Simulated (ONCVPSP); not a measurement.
# An ONCV potential for fluorine, from input to tests

Task: generate the file, and judge it by its errors in other configurations, its logarithmic derivatives, its ghosts and its cutoff.

Method: ONCVPSP 4.0.1.1 (patched build), PBE, scalar-relativistic.

## Step 1: Settings

Typed settings, in words:

| Property | Result |
| --- | --- |
| element | fluorine (F, Z = 9) |
| type | optimised norm-conserving Vanderbilt (ONCV) |
| frozen core | [He] |
| valence charge | 7 |
| reference configuration | 2s2 2p3 (charge +2) |
| partial waves | 2s: rc 0.75 bohr, ncon 3, nbas 8, qcut 7.3 1/bohr, 2 projectors, debl 3.7 Ha; 2p: rc 1.50 bohr, ncon 4, nbas 8, qcut 8.9 1/bohr, 2 projectors, debl 0.7 Ha |
| local potential | polynomial inside 0.60 bohr (lpopt 5, dvloc0 0 Ha) |
| core correction | Teter function, fcfact 3.75, rcfact 1.45 |

The nodes and maxima of the atom's own shells, from an earlier all-electron run, set the scale for the radii.

All-electron outer shells of the reference configuration (PBE, scalar-relativistic, ld1.x):

```json
{"shell": "1s", "level (eV)": "-710.26", "outermost node (bohr)": "–", "outermost maximum (bohr)": "0.11"}
{"shell": "2s", "level (eV)": "-67.99", "outermost node (bohr)": "0.24", "outermost maximum (bohr)": "0.73"}
{"shell": "2p", "level (eV)": "-49.00", "outermost node (bohr)": "–", "outermost maximum (bohr)": "0.66"}
```

## Step 2: Generating the potential

File F.dat:

```
# ATOM AND REFERENCE CONFIGURATION
# atsym  z   nc   nv     iexc    psfile
  F 9.00    1    2        4      upf
#
#   n    l    f
    1    0    2.00
    2    0    2.00
    2    1    3.00
#
# PSEUDOPOTENTIAL AND OPTIMIZATION
# lmax
    1
#
#   l,   rc,      ep,       ncon, nbas, qcut
    0    0.75    0.00    3    8    7.30
    1    1.50    0.00    4    8    8.90
#
# LOCAL POTENTIAL
# lloc, lpopt,  rc(5),   dvloc0
    4    5    0.60    0.00
#
# VANDERBILT-KLEINMAN-BYLANDER PROJECTORs
# l, nproj, debl
    0    2    3.70
    1    2    0.70
#
# MODEL CORE CHARGE
# icmod, fcfact, rcfact
    3    3.75    1.45
#
# LOG DERIVATIVE ANALYSIS
# epsh1, epsh2, depsh
   -4.00    5.00    0.02
#
# OUTPUT GRID
# rlmax, drl
    6.00    0.01
#
# TEST CONFIGURATIONS
# ncnf
    4
# nvcnf
#   n    l    f
    2
    2    0    2.00
    2    1    5.00
#
    2
    2    0    2.00
    2    1    4.00
#
    2
    2    0    2.00
    2    1    2.00
#
    2
    2    0    2.00
    2    1    4.50
#
```

On the command line:

```sh
oncvpsp.x < F.dat > F.out
```

The output, F.out (without the consistency checks and plot data):

```text
ONCVPSP  (Optimized Norm-Conservinng Vanderbilt PSeudopotential)
scalar-relativistic version 4.0.1.1, modified

#   n    l    f        energy (Ha)
    1    0    2.00    -2.6101457E+01
    2    0    2.00    -2.4986589E+00
    2    1    3.00    -1.8008314E+00

Reference configufation results
  iterations    22
  all-electron total energy (Ha)   -9.76211871D+01

Begin loop to  construct optimized pseudo wave functions
and semi-local pseudopoentials for all angular momenta

   Wellstate for l =  0  n =  4
     eigenvalue =   1.2013
     asymptotic potential =   1.7013
     half-point radius =  2.4872

Calculating optimized projector #   1

 for l=   0

    Fraction of norm inside rc  0.376662
    Optimizing pswf for qcut=   7.29 a_B^-1,  ecut=  26.59 Ha
    Residual kinetic energy error=  1.30D-02 Ha

    Energy error per electron        Cutoff
         Ha          eV             Ha
         0.01000     0.27211       28.97
         0.00100     0.02721      293.71
         0.00010     0.00272      469.88

Calculating optimized projector #   2

 for l=   0

    Fraction of norm inside rc  0.030452
    Optimizing pswf for qcut=   7.29 a_B^-1,  ecut=  26.59 Ha
    Residual kinetic energy error=  2.80D-03 Ha

    Energy error per electron        Cutoff
         Ha          eV             Ha
         0.01000     0.27211       15.69
         0.00100     0.02721       34.09
         0.00010     0.00272      192.28
         0.00001     0.00027      548.52

WARNING wellstate: negative energy specified for n= 3 l=  1
WARNING scattering state with energy  0.25000000
WARNING will be used for the first projector

   Wellstate for l =  1  n =  4
     eigenvalue =   0.2500
     asymptotic potential =   0.7500
     half-point radius =  4.7178

Calculating optimized projector #   1

 for l=   1

    Fraction of norm inside rc  0.900768
    Optimizing pswf for qcut=   8.90 a_B^-1,  ecut=  39.60 Ha
    Residual kinetic energy error=  8.66D-06 Ha

    Energy error per electron        Cutoff
         Ha          eV             Ha
         0.01000     0.27211       25.04
         0.00100     0.02721       30.72
         0.00010     0.00272       35.12
         0.00001     0.00027       39.81

Calculating optimized projector #   2

 for l=   1

    Fraction of norm inside rc  0.055179
    Optimizing pswf for qcut=   8.90 a_B^-1,  ecut=  39.60 Ha
    Residual kinetic energy error=  1.32D-05 Ha

    Energy error per electron        Cutoff
         Ha          eV             Ha
         0.01000     0.27211       21.63
         0.00100     0.02721       29.26
         0.00010     0.00272       35.04
         0.00001     0.00027       40.53

Construct Vanderbilt / Kleinmman-Bylander projectors

B matrix Hermiticity error, ll=   0
   1   2   -2.0601E-04

  Orthonormal projector coefficients  2.0897E+01  7.6017E+00

B matrix Hermiticity error, ll=   1
   1   2   -7.8858E-05

  Orthonormal projector coefficients -3.1188E+00 -2.2128E+00

Model core correction analysis
  based on d2Exc/dn_idn_j

d2excae - all-electron derivatives

   -7.195837D-02   -6.502698D-02
   -6.503031D-02   -6.719132D-02

d2excps - pseudofunction derivatives with no core correction

   -7.033211D-02   -6.781290D-02
   -6.781365D-02   -6.877621D-02

rms 2nd derivative error    2.272935E-03

rmatch, rhocmatch    0.3437   14.1959

Teter function model core charge with specified parameters

d2excps - pseudofunction derivatives with core correction

   -6.684528D-02   -6.723292D-02
   -6.723220D-02   -6.873041D-02

rms 2nd derivative error    3.091403E-03

Pseudoatom total energy  -21.733424

Diagnostic tests using Vanderbilt-Kleinman-Bylander pseudopotentials
  1 or more projectors used as specified by nproj input data

   l    rcore       rmatch      e in        delta e   norm test  slope test

   0   0.7525286   0.7753770  -2.4986589   0.0004027   1.0001386   1.0027539
   0   0.7525286   0.7753770   1.2013411   0.0009806   1.0003510   1.0003510

   1   1.5062212   1.5519534  -1.8008314  -0.0000028   1.0000592   1.0000675
   1   1.5062212   1.5519534   0.2500000   0.0000162   1.0001025   1.0001025

 Testing for bound ghosts
   n   l    E NL Schr. Eq   E Basis Diag.   E Cutoff

   1   0       -2.498256       -2.457470    460.35

   2   1       -1.800834       -1.800786    133.68

 Testing for highly-localized positive-energy ghosts
       l    <radius>/rc     E Basis Diag.   E Cutoff

Test configuration 0

   n   l     f        eae           eps        diff
   1   0  2.0000  -26.10145694
   2   0  2.0000   -2.49865894   -2.49825626    4.03D-04
   2   1  3.0000   -1.80083139   -1.80083415   -2.76D-06

    Total energies and differences
      AE_ref= -9.76211871D+01  AE_tst= -9.76211871D+01  dif=  0.00D+00
      PS_ref= -2.17334237D+01  PS_tst= -2.17334237D+01  dif=  7.11D-15
      PSP excitation error= -7.11D-15

Test configuration 1

   n   l     f        eae           eps        diff
   1   0  2.0000  -24.37853201
   2   0  2.0000   -1.09878951   -1.09159053    7.20D-03
   2   1  5.0000   -0.40834358   -0.41564140   -7.30D-03

    Total energies and differences
      AE_ref= -9.76211871D+01  AE_tst= -9.97443626D+01  dif= -2.12D+00
      PS_ref= -2.17334237D+01  PS_tst= -2.38718532D+01  dif= -2.14D+00
      PSP excitation error=  1.53D-02

Test configuration 2

   n   l     f        eae           eps        diff
   1   0  2.0000  -25.14104769
   2   0  2.0000   -1.74146106   -1.74026610    1.19D-03
   2   1  4.0000   -1.04032161   -1.04984872   -9.53D-03

    Total energies and differences
      AE_ref= -9.76211871D+01  AE_tst= -9.90317940D+01  dif= -1.41D+00
      PS_ref= -2.17334237D+01  PS_tst= -2.31501602D+01  dif= -1.42D+00
      PSP excitation error=  6.13D-03

Test configuration 3

   n   l     f        eae           eps        diff
   1   0  2.0000  -27.24451375
   2   0  2.0000   -3.35182559   -3.34242676    9.40D-03
   2   1  2.0000   -2.67390524   -2.64490140    2.90D-02

    Total energies and differences
      AE_ref= -9.76211871D+01  AE_tst= -9.53928083D+01  dif=  2.23D+00
      PS_ref= -2.17334237D+01  PS_tst= -1.95175095D+01  dif=  2.22D+00
      PSP excitation error=  1.25D-02

Test configuration 4

   n   l     f        eae           eps        diff
   1   0  2.0000  -24.73357002
   2   0  2.0000   -1.40406893   -1.40025245    3.82D-03
   2   1  4.5000   -0.70677430   -0.71618554   -9.41D-03

    Total energies and differences
      AE_ref= -9.76211871D+01  AE_tst= -9.94671589D+01  dif= -1.85D+00
      PS_ref= -2.17334237D+01  PS_tst= -2.35903877D+01  dif= -1.86D+00
      PSP excitation error=  1.10D-02
```

It took 3.6 s on 1 thread of Neoverse-N1, shared host.

The projector energies used in the p channel were -1.801, 0.250 Ha; the program set a typed value aside.

All-electron and pseudo partial waves u(r) = r·R(r), from the program's wave files:

| r (bohr) | 2s AE | 2s PS |
| --- | --- | --- |
| 0.075 | -0.4802 | 0.1236 |
| 0.150 | -0.3783 | 0.2530 |
| 0.225 | -0.0778 | 0.3830 |
| 0.300 | 0.2519 | 0.5132 |
| 0.375 | 0.5409 | 0.6474 |
| 0.450 | 0.7663 | 0.7751 |
| 0.525 | 0.9251 | 0.8858 |
| 0.600 | 1.0244 | 0.9854 |
| 0.675 | 1.0737 | 1.0624 |
| 0.750 | 1.0840 | 1.0838 |
| 0.825 | 1.0652 | 1.0651 |
| 0.900 | 1.0255 | 1.0254 |
| 0.975 | 0.9718 | 0.9717 |
| 1.050 | 0.9093 | 0.9093 |
| 1.125 | 0.8422 | 0.8422 |
| 1.200 | 0.7734 | 0.7735 |
| 1.275 | 0.7053 | 0.7054 |
| 1.350 | 0.6394 | 0.6395 |
| 1.425 | 0.5768 | 0.5768 |
| 1.500 | 0.5180 | 0.5180 |
| 1.575 | 0.4635 | 0.4635 |
| 1.650 | 0.4133 | 0.4134 |
| 1.725 | 0.3676 | 0.3676 |
| 1.800 | 0.3260 | 0.3261 |
| 1.875 | 0.2885 | 0.2886 |
| 1.950 | 0.2548 | 0.2548 |

Densities times 4π (e/bohr³); a dash where the program caps the true core:

| r (bohr) | pseudo valence | true core | model core |
| --- | --- | --- | --- |
| 0.075 | 6.051 | – | 49.54 |
| 0.225 | 10.36 | – | 27.58 |
| 0.375 | 14.63 | 8.476 | 7.919 |
| 0.525 | 15.39 | 0.7299 | 0.9314 |
| 0.675 | 12.76 | 0.06543 | 0.01691 |
| 0.825 | 8.347 | 0.006048 | 0.001115 |
| 0.975 | 4.805 | 0.0005709 | 1.657e-05 |
| 1.125 | 2.636 | 5.505e-05 | 4.186e-05 |
| 1.275 | 1.443 | 5.461e-06 | 1.383e-06 |
| 1.425 | 0.7979 | 5.268e-07 | 1.92e-06 |
| 1.575 | 0.4418 | 7.69e-08 | 0 |
| 1.725 | 0.2439 | 0 | 0 |
| 1.875 | 0.1347 | 0 | 0 |

## Step 3: Transferability, from the output's test configurations

The tests as a table, with energies relative to 2s2 2p3.

```tsv
valence configuration	charge	ΔE all-electron (eV)	error AE − PS (meV)
2s2 2p5	0	-57.773	+416
2s2 2p4	+1	-38.385	+167
2s2 2p2	+3	60.638	+340
2s2 2p4.5	+0.5	-50.231	+299
```

## Step 4: Logarithmic derivatives

Taken from the files of the generation run. The phase is arctan(r·R′/R) of the radial function R, unwrapped, with energies in Ha. A pole is an energy at which the radial function vanishes at the test radius. The pseudo phase is shifted by a multiple of π to meet the all-electron one at the reference energy. Levels narrower than the energy grid can be missing from the poles. The last column is the largest difference on the grid between −0.5 and +0.5 Ha.

| channel | radius (bohr) | reference (Ha) | poles AE | poles PS | window around the reference with phases within 0.05 rad (Ha) | largest difference near zero (rad) |
| --- | --- | --- | --- | --- | --- | --- |
| s | 0.76 | -2.50 | none | none | the whole range | 0.000 |
| p | 1.52 | -1.80 | -1.36 | -1.36 | the whole range | 0.000 |

Phases (rad) along the scan:

| E (Ha) | p AE | p PS | s AE | s PS |
| --- | --- | --- | --- | --- |
| -3.98 | 1.151 | 1.151 | -0.405 | -0.404 |
| -3.50 | 1.067 | 1.066 | -0.561 | -0.561 |
| -3.02 | 0.903 | 0.902 | -0.701 | -0.701 |
| -2.54 | 0.452 | 0.451 | -0.821 | -0.821 |
| -2.06 | -0.780 | -0.780 | -0.924 | -0.924 |
| -1.58 | -1.439 | -1.439 | -1.011 | -1.011 |
| -1.10 | -1.681 | -1.681 | -1.085 | -1.085 |
| -0.62 | -1.846 | -1.846 | -1.148 | -1.148 |
| -0.14 | -2.025 | -2.026 | -1.202 | -1.202 |
| 0.34 | -2.307 | -2.307 | -1.249 | -1.249 |
| 0.82 | -2.844 | -2.844 | -1.290 | -1.290 |
| 1.30 | -3.587 | -3.588 | -1.326 | -1.326 |
| 1.78 | -4.066 | -4.067 | -1.358 | -1.358 |
| 2.26 | -4.303 | -4.304 | -1.387 | -1.387 |
| 2.74 | -4.434 | -4.436 | -1.413 | -1.413 |
| 3.22 | -4.518 | -4.520 | -1.436 | -1.436 |
| 3.70 | -4.578 | -4.580 | -1.458 | -1.458 |
| 4.18 | -4.624 | -4.626 | -1.478 | -1.478 |
| 4.66 | -4.661 | -4.664 | -1.497 | -1.497 |

## Step 5: Convergence and ghost test

Read off the output, the cutoffs (Ha) at which the residual kinetic energy of the hardest occupied pseudo-wave falls to 1 and 0.1 mHa per electron: 294 Ha and 470 Ha.

The program's own ghost test: no bound ghost flagged; no localised positive-energy state flagged.

Cutoff (Ha) at which the first wave of each channel reaches a given error (Ha per electron):

| error | s | p |
| --- | --- | --- |
| 1.0e-02 | 29.0 | 25.0 |
| 3.2e-03 | 102.1 | 28.1 |
| 1.0e-03 | 293.7 | 30.7 |
| 3.2e-04 | 345.6 | 33.1 |
| 1.0e-04 | 469.9 | 35.1 |

## Step 6: Outcome

| quantity | value |
| --- | --- |
| cutoffs for 1 and 0.1 mHa per electron, occupied waves | 294 Ha and 470 Ha |
| bound ghosts | none found |
| GHOST(+) flags | none at low energy |
| largest miss of a reference level | 11 meV (2s) |
| largest test error (AE − PS) | +416 meV, for 2s2 2p5 |
| largest phase difference near zero energy, channels read | 0.000 rad |
| rms error of d²Exc/dn², without and with the model core | 2.27 and 3.09 mHa |
| projector energies reset by the program | p: -1.801, 0.250 Ha |

What this shows: The worst unpolarised test, 2s2 2p5, is off by 416 meV on 57.8 eV; by total energies transferability rates as poor. By its cutoff, 294 Ha for the looser tolerance, it is very hard. At the looser tolerance the 2s wave is the slowest; 2p needs 31 Ha. The program's ghost test flags no bound state. Near zero energy the phases of the channels with partial waves agree within 0.001 rad. All of this concerns the isolated atom, not yet a solid.
